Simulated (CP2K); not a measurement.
# CH6FGaSi (SMILES C[SiH2][GaH][F]) at GFN1-xTB

What is the vertical electron affinity of CH6FGaSi at GFN1-xTB? 

The results are computed with CP2K 2026.2.

1 further run of the same task is left out (it didn't finish).

## (1) The structure to begin with

CH6FGaSi has 10 atoms, charge 0, and is taken as a singlet. SMILES: `C[SiH2][GaH][F]`. The shape comes from GFN2-xTB, which is rough for such elements, and wasn't checked as a minimum. This is one conformer, not always the lowest.

Bond lengths: C1–Si2 1.907 Å, Si2–Ga3 2.423 Å, Ga3–F4 1.774 Å, C1–H5 1.086 Å, C1–H6 1.088 Å, C1–H7 1.088 Å, Si2–H8 1.478 Å, Si2–H9 1.478 Å, Ga3–H10 1.615 Å. Some angles: C1–Si2–Ga3 106.8°, Si2–Ga3–F4 119.1°, C1–Si2–H8 109.9°, C1–Si2–H9 109.8°, Ga3–Si2–H8 111.0°, Ga3–Si2–H9 111.5°, Si2–C1–H5 111.9°, Si2–C1–H6 110.8°, Si2–C1–H7 110.9°, Si2–Ga3–H10 136.5°.

## (2) The energy at GFN1-xTB

Contents of calc.inp:

```
&FORCE_EVAL
    METHOD QUICKSTEP
    &DFT
        &QS
            METHOD XTB
            EPS_DEFAULT 1.0E-10
            &XTB
                GFN_TYPE 1
                CHECK_ATOMIC_CHARGES F
            &END XTB
        &END QS
        &POISSON
            PERIODIC NONE
            POISSON_SOLVER ANALYTIC
        &END POISSON
        &SCF
            SCF_GUESS ATOMIC
            EPS_SCF 1.0E-07
            MAX_SCF 30
            &OT
                MINIMIZER CG
                PRECONDITIONER FULL_ALL
            &END OT
            &OUTER_SCF
                EPS_SCF 1.0E-07
                MAX_SCF 5
            &END OUTER_SCF
        &END SCF
        &PRINT
            &MOMENTS
                PERIODIC F
                REFERENCE COM
                MAX_MOMENT 1
            &END MOMENTS
            &MO_CUBES
                NLUMO 3
                NHOMO -1
                WRITE_CUBE F
            &END MO_CUBES
            &HIRSHFELD OFF
            &END HIRSHFELD
        &END PRINT
    &END DFT
    &SUBSYS
        &CELL
            ABC 19.8 22 18.4
            PERIODIC NONE
        &END CELL
        &COORD
            C     10.098345    13.051695     9.313570
            Si     8.881525    11.588325     9.195030
            Ga    10.221805     9.575375     9.043880
            F      9.426145     7.995065     9.179140
            H      9.581635    14.004935     9.370640
            H     10.754265    13.080875     8.445820
            H     10.728405    12.961125    10.196150
            H      8.014215    11.557805    10.391680
            H      8.015115    11.752525     8.008320
            H     11.785785     9.219615     8.852860
        &END COORD
    &END SUBSYS
&END FORCE_EVAL
&GLOBAL
    PROJECT_NAME calc
    RUN_TYPE ENERGY
    PRINT_LEVEL MEDIUM
&END GLOBAL
```

On the command line:

```bash
$ OMP_NUM_THREADS=1 cp2k.psmp calc.inp > calc.out
```

Standard output, cut to the lines that bear on the results:

```text
CP2K| version string:                                       CP2K version 2026.2
[...]
 GLOBAL| Method name                                                        CP2K
[...]
 GLOBAL| Run type                                                         ENERGY
[...]
                             - Atoms:                                         10
[...]
                             - Spherical basis functions:                     38
[...]
 Number of electrons:                                                         24
[...]
     1 OT CG       0.15E+00    0.0     0.06186027       -13.6303856830 -1.36E+01
[...]
    15 OT CG       0.12E+00    0.0     0.00000004       -13.7048363340 -3.50E-13
  *** SCF run converged in    15 steps ***
[...]
 TB_DIPOLE| Moment [Debye]          0.57303297       4.20515796      -0.05117787
 TB_DIPOLE| Derivative [a.u.]       0.00000000       0.00000000       0.00000000
[...]
 ENERGY| Total FORCE_EVAL ( QS ) energy [hartree]            -13.704836334045826
[...]
```

Wall time 1.3 s (1 thread of AMD EPYC 7R43 (Zen 3), shared host); peak memory 0.19 GiB.

## (3) The doublet anion

Contents of job.inp:

```
&GLOBAL
   PROJECT job
   RUN_TYPE ENERGY
   PRINT_LEVEL MEDIUM
&END

&FORCE_EVAL
   METHOD QS
   &DFT
      CHARGE -1
      MULTIPLICITY 2
      SPIN_POLARIZED T
      &QS
         METHOD XTB
         EPS_DEFAULT 1.0E-10
         &XTB
            GFN_TYPE 1
            CHECK_ATOMIC_CHARGES F
         &END
      &END
      &POISSON
         PERIODIC NONE
         POISSON_SOLVER ANALYTIC
      &END
      &SCF
         SCF_GUESS ATOMIC
         EPS_SCF 1.0E-07
         MAX_SCF 50
         &OT ON
            MINIMIZER CG
            PRECONDITIONER FULL_ALL
         &END
         &OUTER_SCF
            EPS_SCF 1.0E-07
            MAX_SCF 10
         &END
      &END
      &PRINT
         &MOMENTS
            PERIODIC F
            REFERENCE COM
            MAX_MOMENT 1
         &END
         &MO_CUBES
            NLUMO 3
            NHOMO -1
            WRITE_CUBE F
         &END
         &HIRSHFELD OFF
         &END
      &END
   &END
   &SUBSYS
      &CELL
         ABC [angstrom] 19.8 22 18.4
         PERIODIC NONE
      &END
      &COORD
         C     10.098345    13.051695     9.313570
         Si     8.881525    11.588325     9.195030
         Ga    10.221805     9.575375     9.043880
         F      9.426145     7.995065     9.179140
         H      9.581635    14.004935     9.370640
         H     10.754265    13.080875     8.445820
         H     10.728405    12.961125    10.196150
         H      8.014215    11.557805    10.391680
         H      8.015115    11.752525     8.008320
         H     11.785785     9.219615     8.852860
      &END
   &END
&END
```

On the command line:

```bash
$ OMP_NUM_THREADS=1 cp2k.psmp -i job.inp > job.out 2>&1
```

Standard output, cut to the lines that bear on the results:

```text
CP2K| version string:                                       CP2K version 2026.2
[...]
 GLOBAL| Method name                                                        CP2K
[...]
 GLOBAL| Run type                                                         ENERGY
[...]
                             - Atoms:                                         10
[...]
                             - Spherical basis functions:                     38
[...]
 Number of electrons:                                                         13
[...]
     1 OT CG       0.15E+00    0.0     0.02052952       -13.8085902102 -1.38E+01
[...]
    18 OT CG       0.35E+00    0.0     0.00000007       -13.8601965453 -4.63E-12
  *** SCF run converged in    18 steps ***
[...]
 TB_DIPOLE| Moment [Debye]          1.16230714       1.51142877      -0.12368334
 TB_DIPOLE| Derivative [a.u.]       0.00000000       0.00000000       0.00000000
[...]
 ENERGY| Total FORCE_EVAL ( QS ) energy [hartree]            -13.860196545279511
[...]
```

Run time: 1.6 s. Hardware: 1 thread of AMD EPYC 7R43 (Zen 3), shared host; peak memory 0.19 GiB.

## (4) What came out

Level: GFN1-xTB.

```
                                                   quantity         value
                             singlet CH6FGaSi: total energy  -13.70484 Eh
singlet CH6FGaSi: dipole moment (from atomic charges alone)        4.24 D
                              singlet CH6FGaSi: HOMO energy     -11.10 eV
                        singlet CH6FGaSi: dispersion energy  -7.35 kJ/mol
                                doublet anion: total energy  -13.86020 Eh
          doublet anion: HOMO energy (highest over α and β)      -1.76 eV
                           doublet anion: dispersion energy  -7.35 kJ/mol
          vertical electron affinity (to the doublet anion)      4.228 eV
```

What this shows: At fixed nuclei the extra electron is bound by 4.23 eV (408 kJ/mol). A minimal valence basis can't be trusted even for the sign of an electron affinity. No empirical shift is applied, and without it xTB methods put this difference several eV too high. The dipole (singlet CH6FGaSi) comes from point charges on the atoms alone, without atomic dipoles, so it is partial.
